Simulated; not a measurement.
**YbCu2Si2 (I4/mmm): equation of state**

One table from this session's results is given with a row withheld; the runs are named, their logs left out.

Method: DFT PBE+U (U_eff = 6 eV on Yb 4f), scalar-relativistic, plane waves, PAW.

**The structure to begin with**

It takes space group I4/mmm (No. 139, tetragonal). The conventional cell has a = 4.031 Å, b = 4.031 Å, c = 9.949 Å, α = 90.00°, β = 90.00°, γ = 90.00°. Yb (site symmetry 4/mmm) has 8 Si at 3.09 Å and 8 Cu at 3.20 Å as nearest neighbours. Si (site symmetry 4mm) has 1 Si at 2.36 Å and 4 Cu at 2.40 Å and 4 Yb at 3.09 Å as nearest neighbours. Cu (site symmetry -4m2) has 4 Si at 2.40 Å as nearest neighbours.

As a file:

```cif
data_structure
_symmetry_space_group_name_H-M 'P 1'
_symmetry_Int_Tables_number 1
_cell_length_a 5.7334
_cell_length_b 5.7334
_cell_length_c 5.7334
_cell_angle_alpha 138.838
_cell_angle_beta 138.838
_cell_angle_gamma 59.622
_cell_volume 80.83
loop_
_atom_site_label
_atom_site_type_symbol
_atom_site_fract_x
_atom_site_fract_y
_atom_site_fract_z
_atom_site_occupancy
Yb1 Yb 0.00000 0.00000 0.00000 1
Si1 Si 0.61872 0.61872 0.00000 1
Si2 Si 0.38128 0.38128 0.00000 1
Cu1 Cu 0.75000 0.25000 0.50000 1
Cu2 Cu 0.25000 0.75000 0.50000 1
```

This cell comes from an earlier session at PBE+U (U_eff = 6 eV on Yb 4f): 16.166 Å³/atom at 0.00 GPa, on a 14×14×14 mesh.

Volume factors to run: 0.980, 1.020, 0.960, 1.040.

The first run:

input.yaml

```yaml
crystal:
  lattice:
    - [-2.0019221913, 2.0019221913, 4.9413006391]
    - [2.0019221913, -2.0019221913, 4.9413006391]
    - [2.0019221913, 2.0019221913, -4.9413006391]
  atoms:
    - { symbol: Yb, position: [0.0, 0.0, 0.0] }
    - { symbol: Si, position: [0.6187241953, 0.6187241953, 0.0] }
    - { symbol: Si, position: [0.3812758047, 0.3812758047, 0.0] }
    - { symbol: Cu, position: [0.75, 0.25, 0.5] }
    - { symbol: Cu, position: [0.25, 0.75, 0.5] }
basis:
  ecutwfc: 420
  ecutrho_ratio: 4
kpoints:
  mp_grid: { grid: [14, 14, 14] }
hamiltonian:
  xc: pbe
  hubbard: { sites: [{ species: Yb, l: f, u_eff: 6.0 }] }
scf:
  occupations: { method: gaussian, width: 0.05 }
output:
  forces: true
  stress: true
  eigenvalues: true
  populations: true
relax:
  f_tol: 0.01
  max_steps: 40
  cell: { stress_tol: 0.1, fix: [volume] }
```

Run with:

```bash
dft run input.yaml --threads 2 --pin off --max-ram 5120MiB --backend cpu --events-out ev --progress --plain --runs-dir out
```

Steps of the session up to this table: At 0.980 of the relaxed volume; Volume × 1.020; Volume × 0.960; Scaling the volume by 1.040.

One table of the session follows, with a row left open; its other results are not shown here.

```
volume (Å³/atom)  energy (meV/atom)  pressure (GPa)
          15.519               8.26            4.25
          15.843               1.99            2.01
          16.166               0.00            0.00
          16.489                  ?               ?
          16.813               7.13           -3.40
```

**Question.** Estimate the row for volume (Å³/atom) = 16.489.

Worked estimate for «energy (meV/atom)». A straight line through the neighbours (16.166, 0.00) and (16.813, 7.13) gives 0.00 + (7.13 − 0.00) × (16.489 − 16.166) / (16.813 − 16.166) = 3.56; a parabola fitted to 3 rows on both sides gives 1.71.

**Answer.** energy (meV/atom): 1.86; pressure (GPa): -1.80. In «energy (meV/atom)» the line misses by +1.70 and the parabola by -0.15.

volume (Å³/atom), energy (meV/atom) and a bar:
```
    15.52        8.3 ##############################
    15.84        2.0 #######
    16.17        0.0 
    16.49        1.9 #######
    16.81        7.1 ##########################
```

Limits of these values: Warnings in the runs' records: filled band counts differ across k points.

Wall times with 5 atoms in the input, where recorded: PBE+U fixed-volume relaxation (4 runs), 41 to 44 s each; PBE+U single point, 55 s. They ran on 2 threads of AMD EPYC 9R45 (Zen 5). The times give a sense of scale, and aren't a controlled comparison. The hosts were shared, so the times are rough. The program was a development build.
